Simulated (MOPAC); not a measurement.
**MNDOD run of C8H10O (4-ethylphenol)**

Aim: the vertical ionisation energy of C8H10O (4-ethylphenol) at MNDOD, from 2 runs. 

The results are computed with MOPAC 23.2.5.

4 further runs of the same task are left out: 4 set aside as unsound or not needed.

## 1. Starting point

C8H10O: 19 atoms, total charge 0, spin state singlet. SMILES: `CCc1ccc(O)cc1`. The shape was relaxed beforehand at MNDOD. This is one conformer, not always the lowest.

Some bond lengths: C1–C2 1.533 Å, C2–C3 1.513 Å, C3–C4 1.413 Å, C4–C5 1.404 Å, C5–C6 1.419 Å, C6–O7 1.358 Å, C6–C8 1.421 Å, C3–C9 1.416 Å, C8–C9 1.402 Å, C1–H10 1.109 Å, C1–H11 1.109 Å, C1–H12 1.110 Å, C2–H13 1.115 Å, C2–H14 1.115 Å, C4–H15 1.092 Å, C5–H16 1.091 Å. Some angles: C1–C2–C3 114.5°, C2–C3–C4 121.1°, C2–C3–C9 121.1°, C4–C3–C9 117.8°, C3–C4–C5 121.6°, C4–C5–C6 119.8°, C5–C6–O7 123.3°, C5–C6–C8 119.4°, O7–C6–C8 117.3°, C6–C8–C9 119.6°.

## 2. Vibrational wavenumbers at MNDOD

The input, mol.mop:

```
MNDOD FORCE THERMO(298,398,100) AUX(PRECISION=9) THREADS=1
frequencies of C8H10O

C      2.032108 1    -1.199498 1    -1.586090 1
C      1.935721 1    -0.460926 1    -0.246188 1
C      0.533894 1    -0.044214 1     0.140465 1
C      0.016825 1     1.216701 1    -0.233622 1
C     -1.278057 1     1.618807 1     0.129460 1
C     -2.099278 1     0.748174 1     0.891244 1
O     -3.361385 1     1.063432 1     1.281130 1
C     -1.596215 1    -0.523568 1     1.277745 1
C     -0.299305 1    -0.899662 1     0.901381 1
H      1.670180 1    -0.574524 1    -2.427160 1
H      1.441683 1    -2.137725 1    -1.582096 1
H      3.087131 1    -1.468993 1    -1.799394 1
H      2.597688 1     0.435915 1    -0.283152 1
H      2.368781 1    -1.108410 1     0.551949 1
H      0.625840 1     1.908851 1    -0.819095 1
H     -1.634178 1     2.601364 1    -0.182055 1
H     -3.632298 1     1.924079 1     0.990778 1
H     -2.207720 1    -1.209980 1     1.864083 1
H      0.063420 1    -1.881885 1     1.212181 1
```

Command:

```sh
$ mopac mol.mop
```

mol.out:

```text
MOPAC v23.2.5
MNDOD CALCULATION RESULTS
[...]
           Empirical Formula: C8 H10 O  =    19 atoms
      MOLECULAR POINT GROUP   :   C1
[...]
 DIPOLE           X         Y         Z       TOTAL
 POINT-CHG.    -0.137    -0.178    -0.353     0.418
 HYBRID         0.050     0.036    -0.785     0.787
 SUM           -0.087    -0.142    -1.137     1.150
          GRADIENT NORM =   0.01315
[...]
          ZERO POINT ENERGY     106.302 KCAL/MOL
[...]
 FREQUENCY            55.57         C  1 -- C  2         +22.3% (999.0%)      0.0%
[...]
 FREQUENCY            95.52         C  1 -- C  2         +21.8% (550.0%)      0.0%
[...]
 FREQUENCY          3395.56         C  9 -- H 19         +59.3% ( 77.8%)    100.0%
[...]
 FREQUENCY          3409.97         C  5 -- H 16         +80.2% ( 90.5%)    100.0%
[...]
 FREQUENCY          3414.27         C  8 -- H 18         +85.0% ( 93.1%)    100.0%
[...]
 FREQUENCY          3991.65         O  7 -- H 17         +99.6% (100.0%)     99.9%
[...]
   TEMP. (K)   PARTITION FUNCTION   H.O.F.    ENTHALPY  HEAT CAPACITY ENTROPY
                                   KCAL/MOL   CAL/MOLE    CAL/K/MOL  CAL/K/MOL
 298.00  VIB.     0.1323D+03                  3578.7968    25.5302    21.7170
         ROT.     0.4771D+06                   888.3052     2.9809    28.9653
         INT.     0.6311D+08                  4467.1020    28.5111    50.6823
         TRA.     0.1306D+28                  1480.5087     4.9681    40.3126
         TOT.                      -39.340    5947.6107    33.4793    90.9949
 298.00  VIB.     0.1323D+03                  3578.7968    25.5302    21.7170
         ROT.     0.4771D+06                   888.3052     2.9809    28.9653
[...]
           FORCE CONSTANT IN CARTESIAN COORDINATES (Millidynes/A)
    ATOM   CHEMICAL       X               Y               Z
   NUMBER   SYMBOL  FORCE CONSTANT  FORCE CONSTANT  FORCE CONSTANT
      1       C        8.959117        9.074046        9.056977
      2       C        8.937747        9.284639        9.202499
      3       C        4.596714       10.465650       10.903542
      4       C        4.160119       10.013346       11.766560
      5       C        4.033033       10.008333       11.760996
      6       C        4.744589       12.765588       11.496961
      7       O        2.404631        9.888798        9.333951
      8       C        4.077323       10.098489       11.679943
      9       C        4.161642       10.021539       11.682781
     10       H        1.532460        1.835154        4.180122
[...]
 * JOB ENDED NORMALLY *
[...]
```

It took 0.95 s on 1 thread of AMD EPYC 7R43 (Zen 3), shared host.

## 3. The doublet cation: the energy at MNDOD

The input, calc.mop:

```
MNDOD CHARGE=1 DISP 1SCF DOUBLET UHF AUX(PRECISION=9) THREADS=1
C8H10O energy

C 2.032108 1 -1.199498 1 -1.586090 1
C 1.935721 1 -0.460926 1 -0.246188 1
C 0.533894 1 -0.044214 1 0.140465 1
C 0.016825 1 1.216701 1 -0.233622 1
C -1.278057 1 1.618807 1 0.129460 1
C -2.099278 1 0.748174 1 0.891244 1
O -3.361385 1 1.063432 1 1.281130 1
C -1.596215 1 -0.523568 1 1.277745 1
C -0.299305 1 -0.899662 1 0.901381 1
H 1.670180 1 -0.574524 1 -2.427160 1
H 1.441683 1 -2.137725 1 -1.582096 1
H 3.087131 1 -1.468993 1 -1.799394 1
H 2.597688 1 0.435915 1 -0.283152 1
H 2.368781 1 -1.108410 1 0.551949 1
H 0.625840 1 1.908851 1 -0.819095 1
H -1.634178 1 2.601364 1 -0.182055 1
H -3.632298 1 1.924079 1 0.990778 1
H -2.207720 1 -1.209980 1 1.864083 1
H 0.063420 1 -1.881885 1 1.212181 1
```

Command:

```sh
$ mopac calc.mop
```

calc.out (excerpt; [...] marks lines left out):

```text
MOPAC v23.2.5
MNDOD CALCULATION RESULTS
[...]
           Empirical Formula: C8 H10 O  =    19 atoms
      MOLECULAR POINT GROUP   :   C1
[...]
     SCF FIELD WAS ACHIEVED
[...]
                              SUM =        152.21358 KCAL/MOL = FINAL HEAT OF FORMATION
          TOTAL ENERGY            =      -1478.79420 EV
          ELECTRONIC ENERGY       =      -6708.11846 EV
          CORE-CORE REPULSION     =       5229.32426 EV
          COSMO AREA              =        168.44 SQUARE ANGSTROMS
          COSMO VOLUME            =        165.20 CUBIC ANGSTROMS
          IONIZATION POTENTIAL    =         14.960704 EV
          ALPHA SOMO LUMO (EV)    =        -14.961 -5.981
          BETA  SOMO LUMO (EV)    =        -15.224 -7.857
          NO. OF ALPHA ELECTRONS  =         24
          NO. OF BETA  ELECTRONS  =         23
          MOLECULAR WEIGHT        =        122.1664         POINT GROUP:  C1
[...]
                             CARTESIAN COORDINATES
   1    C        2.032108000    -1.199498000    -1.586090000
[...]
              NET ATOMIC CHARGES AND DIPOLE CONTRIBUTIONS
  ATOM NO.   TYPE          CHARGE      No. of ELECS.   s-Pop       p-Pop
    1          C           0.025248        3.9748     1.22129     2.75346
    2          C          -0.012153        4.0122     1.21291     2.79925
    3          C           0.046327        3.9537     1.22392     2.72975
    4          C           0.037033        3.9630     1.21987     2.74310
    5          C          -0.109417        4.1094     1.22099     2.88843
    6          C           0.275398        3.7246     1.21476     2.50984
    7          O          -0.109981        6.1100     1.80694     4.30304
    8          C          -0.019708        4.0197     1.22085     2.79886
    9          C          -0.010552        4.0106     1.21963     2.79092
   10          H           0.008436        0.9916     0.99156
   11          H           0.010118        0.9899     0.98988
   12          H           0.036010        0.9640     0.96399
[...]
 DIPOLE           X         Y         Z       TOTAL
 POINT-CHG.    -2.144     1.399     0.839     2.694
 HYBRID        -0.218     0.820    -0.167     0.865
 SUM           -2.362     2.218     0.672     3.310
[...]
                    (S**2)  =    0.945069
[...]
 * JOB ENDED NORMALLY *
[...]
```

Wall time 0.08 s (1 thread of AMD EPYC 7R43 (Zen 3), shared host).

## 4. Results

Level: MNDOD.

| quantity | value |
| --- | --- |
| run 2, MNDOD: heat of formation | -39.3 kcal/mol |
| run 2, MNDOD: lowest harmonic wavenumber | 56 cm⁻¹ |
| run 2, MNDOD: highest harmonic wavenumber | 3992 cm⁻¹ |
| run 2, MNDOD: zero-point energy | 444.8 kJ/mol |
| doublet cation: total energy | -54.34468 Eh |
| doublet cation: HOMO energy (over α and β) | -14.96 eV |
| doublet cation: LUMO energy (over α and β) | -7.86 eV |
| doublet cation: heat of formation | 152.2 kcal/mol |
| doublet cation: ⟨S²⟩ | 0.945 |
| vertical ionisation energy (to the doublet cation) | 8.307 eV |

The vertical ionisation energy comes to 8.31 eV (801 kJ/mol). All 51 modes (run 2, MNDOD) are real, so the shape is a minimum at this level. ⟨S²⟩ (doublet cation) is 0.95 where a pure doublet has 0.75: the reference is spin-contaminated.
